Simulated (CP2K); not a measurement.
# PM6 run of BGeH4OF (SMILES FB[O][GeH3])

Aim: the vertical electron affinity of BGeH4OF at PM6, from 2 runs. 

The results are computed with CP2K 2026.2.

4 further runs of the same task are left out: 4 set aside as unsound or not needed.

**1. Starting point**

BGeH4OF: 8 atoms, total charge 0, spin state singlet. SMILES: `FB[O][GeH3]`. The shape comes from GFN2-xTB, which is rough for such elements, and wasn't checked as a minimum. This is one conformer, not always the lowest.

Bond lengths: F1–B2 1.336 Å, B2–O3 1.316 Å, O3–Ge4 1.765 Å, B2–H5 1.171 Å, Ge4–H6 1.496 Å, Ge4–H7 1.497 Å, Ge4–H8 1.498 Å. Angles: F1–B2–O3 119.3°, B2–O3–Ge4 134.2°, F1–B2–H5 118.1°, O3–B2–H5 122.7°, O3–Ge4–H6 101.6°, O3–Ge4–H7 110.5°, O3–Ge4–H8 104.2°, H6–Ge4–H7 113.4°, H6–Ge4–H8 113.1°, H7–Ge4–H8 112.9°.

**2. Energy and gradient at PM6**

Input file run.inp:

```
&GLOBAL
 PROJECT run
 RUN_TYPE ENERGY_FORCE
 PRINT_LEVEL MEDIUM
&END

&FORCE_EVAL
 METHOD QS
 &DFT
  CHARGE 0
  MULTIPLICITY 1
  &QS
   METHOD PM6
   EPS_DEFAULT 1.0E-10
   &SE
    &COULOMB
     CUTOFF [angstrom] 50
     RC_RANGE [angstrom] 0
    &END
    &EXCHANGE
     CUTOFF [angstrom] 50
     RC_RANGE [angstrom] 0
    &END
   &END
  &END
  &POISSON
   PERIODIC NONE
   POISSON_SOLVER ANALYTIC
  &END
  &SCF
   SCF_GUESS ATOMIC
   EPS_SCF 1.0E-07
   MAX_SCF 30
   &OT ON
    MINIMIZER DIIS
    PRECONDITIONER FULL_SINGLE_INVERSE
   &END
   &OUTER_SCF
    EPS_SCF 1.0E-07
    MAX_SCF 10
   &END
  &END
  &PRINT
   &MOMENTS
    PERIODIC F
    REFERENCE COM
    MAX_MOMENT 1
   &END
   &MO_CUBES
    NLUMO 5
    NHOMO -1
    WRITE_CUBE F
   &END
   &HIRSHFELD OFF
   &END
  &END
 &END
 &SUBSYS
  &CELL
   ABC [angstrom] 12.4 10.4 10.5
   PERIODIC NONE
  &END
  &COORD
   UNIT bohr
   F      3.3401287    -2.0414144    -0.4588633
   B      2.7404997     0.3116725    -1.1498983
   O      0.4752283     1.1929085    -0.6248568
   Ge    -2.2233762    -0.0710726     0.8712960
   H      4.2682866     1.5036929    -2.2194455
   H     -3.0461818     2.0969346     2.4885425
   H     -1.5459849    -2.3850989     2.3515563
   H     -4.0086004    -0.6076414    -1.2583119
  &END
  &TOPOLOGY
   &CENTER_COORDINATES
   &END
  &END
 &END
 &PRINT
  &FORCES ON
  &END
 &END
&END
```

Run with:

```bash
$ OMP_NUM_THREADS=1 cp2k.psmp run.inp > run.out
```

The log of the run:

```text
CP2K| version string:                                       CP2K version 2026.2
[...]
 GLOBAL| Method name                                                        CP2K
[...]
 GLOBAL| Run type                                                   ENERGY_FORCE
[...]
                             - Atoms:                                          8
[...]
                             - Spherical basis functions:                     20
[...]
 Number of electrons:                                                         24
[...]
     1 OT DIIS     0.80E-01    0.0     0.40060838       -30.9747683665 -3.10E+01
[...]
    14 OT DIIS     0.80E-01    0.0     0.00000007       -35.1110073314 -4.69E-13
  *** SCF run converged in    14 steps ***
  Core-core repulsion energy [eV]:                           1286.89699936272314
  Core Hamiltonian energy [eV]:                             -1582.26779325156599
  Two-electron integral energy [eV]:                        -1320.09660839219919
  Electronic energy [eV]:                                   -2242.31609744766592
  Total energy [eV]:                                         -955.41909808494245
  Atomic reference energy [eV]:                               948.68680836522185
  Heat of formation [kcal/mol]:                              -155.25030140026985
[...]
 SE_DIPOLE| Moment [Debye]          2.66193299      -0.12470156      -0.95394528
 SE_DIPOLE| Derivative [a.u.]       0.00000000       0.00000000       0.00000000
 *** WARNING in qs_scf_post_se.F:140 :: Printing of MO cube files not ***
 *** implemented for Semi-Empirical method.                           ***
 ENERGY| Total FORCE_EVAL ( QS ) energy [hartree]            -35.111007331394902
 FORCES| Atomic forces [hartree/bohr]
 FORCES|   Atom     x               y               z               |f|
 FORCES|      1 -7.45971225E-03 -7.87103755E-03  6.08224435E-03   1.24335930E-02
 FORCES|      2  4.80601394E-03  8.59418306E-03 -5.86577100E-03   1.14614581E-02
 FORCES|      3  1.31023013E-02 -1.94367665E-03 -4.05882093E-03   1.38535990E-02
 FORCES|      4 -1.38279998E-02 -5.66425911E-03  6.89636713E-03   1.64577425E-02
 FORCES|      5  2.84125459E-03  5.83178335E-03 -3.07853825E-03   7.18051687E-03
 FORCES|      6 -1.53376879E-03  7.77299586E-03  4.98369700E-03   9.35997581E-03
 FORCES|      7  5.70205703E-03 -5.71861792E-03  2.83386485E-03   8.55843650E-03
 FORCES|      8 -3.63014606E-03 -1.00137104E-03 -7.79304314E-03   8.65518491E-03
 FORCES| Sum     1.27675648E-15  1.66533454E-16  3.05311332E-16
 FORCES| Total atomic force                                       1.32327454E-15
[...]
```

Run time: 1.1 s. Hardware: 1 thread of Intel Xeon 6975P-C (Granite Rapids), shared host; peak memory 0.19 GiB.

**3. The doublet anion, same level**

Input file job.inp:

```
&GLOBAL
   PROJECT job
   RUN_TYPE ENERGY_FORCE
   PRINT_LEVEL MEDIUM
&END GLOBAL

&FORCE_EVAL
   METHOD QUICKSTEP
   &DFT
      CHARGE -1
      MULTIPLICITY 2
      LSD T
      &QS
         METHOD PM6
         EPS_DEFAULT 1.0E-10
         &SE
            &COULOMB
               CUTOFF [angstrom] 50
               RC_RANGE [angstrom] 0
            &END COULOMB
            &EXCHANGE
               CUTOFF [angstrom] 50
               RC_RANGE [angstrom] 0
            &END EXCHANGE
         &END SE
      &END QS
      &POISSON
         PERIODIC NONE
         POISSON_SOLVER ANALYTIC
      &END POISSON
      &SCF
         SCF_GUESS ATOMIC
         EPS_SCF 1.0E-07
         MAX_SCF 50
         &OT
            MINIMIZER DIIS
            PRECONDITIONER FULL_ALL
         &END OT
         &OUTER_SCF
            EPS_SCF 1.0E-07
            MAX_SCF 8
         &END OUTER_SCF
      &END SCF
      &PRINT
         &MOMENTS
            PERIODIC F
            REFERENCE COM
            MAX_MOMENT 1
         &END MOMENTS
         &MO_CUBES
            NLUMO 5
            NHOMO -1
            WRITE_CUBE F
         &END MO_CUBES
         &HIRSHFELD OFF
         &END HIRSHFELD
      &END PRINT
   &END DFT
   &SUBSYS
      &CELL
         ABC 12.4 10.4 10.5
         PERIODIC NONE
      &END CELL
      &COORD
         UNIT bohr
         F      3.3401287    -2.0414144    -0.4588633
         B      2.7404997     0.3116725    -1.1498983
         O      0.4752283     1.1929085    -0.6248568
         Ge    -2.2233762    -0.0710726     0.8712960
         H      4.2682866     1.5036929    -2.2194455
         H     -3.0461818     2.0969346     2.4885425
         H     -1.5459849    -2.3850989     2.3515563
         H     -4.0086004    -0.6076414    -1.2583119
      &END COORD
      &TOPOLOGY
         &CENTER_COORDINATES
         &END CENTER_COORDINATES
      &END TOPOLOGY
   &END SUBSYS
   &PRINT
      &FORCES ON
      &END FORCES
   &END PRINT
&END FORCE_EVAL
```

Run with:

```bash
$ OMP_NUM_THREADS=1 cp2k.psmp job.inp > job.out
```

The log of the run:

```text
CP2K| version string:                                       CP2K version 2026.2
[...]
 GLOBAL| Method name                                                        CP2K
[...]
 GLOBAL| Run type                                                   ENERGY_FORCE
[...]
                             - Atoms:                                          8
[...]
                             - Spherical basis functions:                     20
[...]
 Number of electrons:                                                         13
[...]
     1 OT DIIS     0.15E+00    0.0     0.17613470       -31.0198629513 -3.10E+01
[...]
     6 OT DIIS     0.15E+00    0.0     0.00000005       -35.1157103519 -5.13E-12
  *** SCF run converged in     6 steps ***
  Core-core repulsion energy [eV]:                           1286.89699936272314
  Core Hamiltonian energy [eV]:                             -1605.17090147731938
  Two-electron integral energy [eV]:                        -1274.54634333282729
  Electronic energy [eV]:                                   -2242.44407314373302
  Total energy [eV]:                                         -955.54707378100989
  Atomic reference energy [eV]:                               948.68680836522185
  Heat of formation [kcal/mol]:                              -158.20149129457761
[...]
 SE_DIPOLE| Moment [Debye]          1.83338918       0.46515704      -0.85815929
 SE_DIPOLE| Derivative [a.u.]       0.00000000       0.00000000       0.00000000
 *** WARNING in qs_scf_post_se.F:140 :: Printing of MO cube files not ***
 *** implemented for Semi-Empirical method.                           ***
 ENERGY| Total FORCE_EVAL ( QS ) energy [hartree]            -35.115710351893902
 FORCES| Atomic forces [hartree/bohr]
 FORCES|   Atom     x               y               z               |f|
 FORCES|      1  5.14199939E-03 -2.23784720E-02  6.96205783E-03   2.39938829E-02
 FORCES|      2 -3.27274808E-02  2.76389319E-02  1.12426091E-03   4.28516338E-02
 FORCES|      3  8.31083825E-02  2.25489830E-02 -3.97419566E-02   9.48413570E-02
 FORCES|      4 -6.74545009E-02 -3.27941090E-02  3.73905645E-02   8.38070260E-02
 FORCES|      5  6.99319297E-03  3.23332192E-03 -3.73786106E-03   8.56333603E-03
 FORCES|      6  1.29073162E-03  6.90106119E-03  2.58322304E-03   7.48088731E-03
 FORCES|      7  4.72144216E-03 -4.95325638E-03  2.38047257E-03   7.24523392E-03
 FORCES|      8 -1.07376692E-03 -1.96460643E-04 -6.96076125E-03   7.04583347E-03
 FORCES| Sum    -2.49800181E-16  9.57567359E-16  1.66533454E-16
 FORCES| Total atomic force                                       1.00352816E-15
[...]
```

Wall time 1.9 s (1 thread of Intel Xeon 6975P-C (Granite Rapids), shared host); peak memory 0.19 GiB.

**4. Outcome**

At PM6:

```
                                                  quantity            value
                             singlet BGeH4OF: total energy     -35.11101 Eh
                            singlet BGeH4OF: dipole moment           2.83 D
singlet BGeH4OF: heat of formation at this unrelaxed shape  -155.3 kcal/mol
                 singlet BGeH4OF: largest force on an atom       0.846 eV/Å
                               doublet anion: total energy     -35.11571 Eh
  doublet anion: heat of formation at this unrelaxed shape  -158.2 kcal/mol
                   doublet anion: largest force on an atom       4.877 eV/Å
         vertical electron affinity (to the doublet anion)         0.128 eV
```

**Reading.** At fixed nuclei the extra electron is bound by 0.13 eV (12.3 kJ/mol). The largest force (singlet BGeH4OF) is 0.85 eV/Å: the shape isn't a stationary point for this species at this level. A minimal valence basis can't be trusted even for the sign of an electron affinity.
